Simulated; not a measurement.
# HfTaN2: the cost of one run

Computed with an electronic-structure code (DFT PBE, scalar-relativistic, plane waves, PAW, unless a step's input says otherwise).

1 further run of the same task is left out (it didn't finish).

## 1. Starting point

Symmetry: R-3m, No. 166, trigonal system. The conventional cell has a = 3.173 Å, b = 3.173 Å, c = 15.403 Å, α = 90.00°, β = 90.00°, γ = 120.00°. Around Hf (site symmetry -3m) lie 6 N at 2.23 Å. Around Ta (site symmetry -3m) lie 6 N at 2.24 Å. Around N (site symmetry 3m) lie 3 Hf at 2.23 Å and 3 Ta at 2.24 Å.

Structure file:

```cif
data_structure
_symmetry_space_group_name_H-M 'P 1'
_symmetry_Int_Tables_number 1
_cell_length_a 5.4513
_cell_length_b 5.4513
_cell_length_c 5.4513
_cell_angle_alpha 33.835
_cell_angle_beta 33.835
_cell_angle_gamma 33.835
_cell_volume 44.76
loop_
_atom_site_label
_atom_site_type_symbol
_atom_site_fract_x
_atom_site_fract_y
_atom_site_fract_z
_atom_site_occupancy
Hf1 Hf 0.00000 0.00000 0.00000 1
Ta1 Ta 0.50000 0.50000 0.50000 1
N1 N 0.25030 0.25030 0.25030 1
N2 N 0.74970 0.74970 0.74970 1
```

The start is a polymorph listed in a database, not an invented cell.

## 2. The guess as it stands, on a coarse mesh

The input, input.yaml:

```yaml
crystal:
  lattice:
    - [1.58631597, 0.91585995, 5.13438892]
    - [-1.58631597, 0.91585995, 5.13438892]
    - [0.0, -1.83171991, 5.13438892]
  atoms:
    - { symbol: Hf, position: [0.0, 0.0, 0.0] }
    - { symbol: Ta, position: [0.5, 0.5, 0.5] }
    - { symbol: "N", position: [0.25029799, 0.25029799, 0.25029799] }
    - { symbol: "N", position: [0.74970201, 0.74970201, 0.74970201] }
basis:
  ecutwfc: 420
kpoints:
  mp_grid: { grid: [6, 6, 6] }
hamiltonian:
  xc: pbe
scf:
  occupations: { method: gaussian, width: 0.1 }
  lower_state_search: "off"
output:
  forces: true
  stress: true
  eigenvalues: true
```

On the command line:

```
$ dft run input.yaml --threads 1 --pin off --max-ram 2560MiB --backend cpu --events-out ev --progress --plain --runs-dir out
```

**Question.** How long does this run take on 1 thread of Intel Xeon at 2.70GHz, shared host, and how much memory does it need?

About 4.2 s, with a peak of 0.38 GiB.
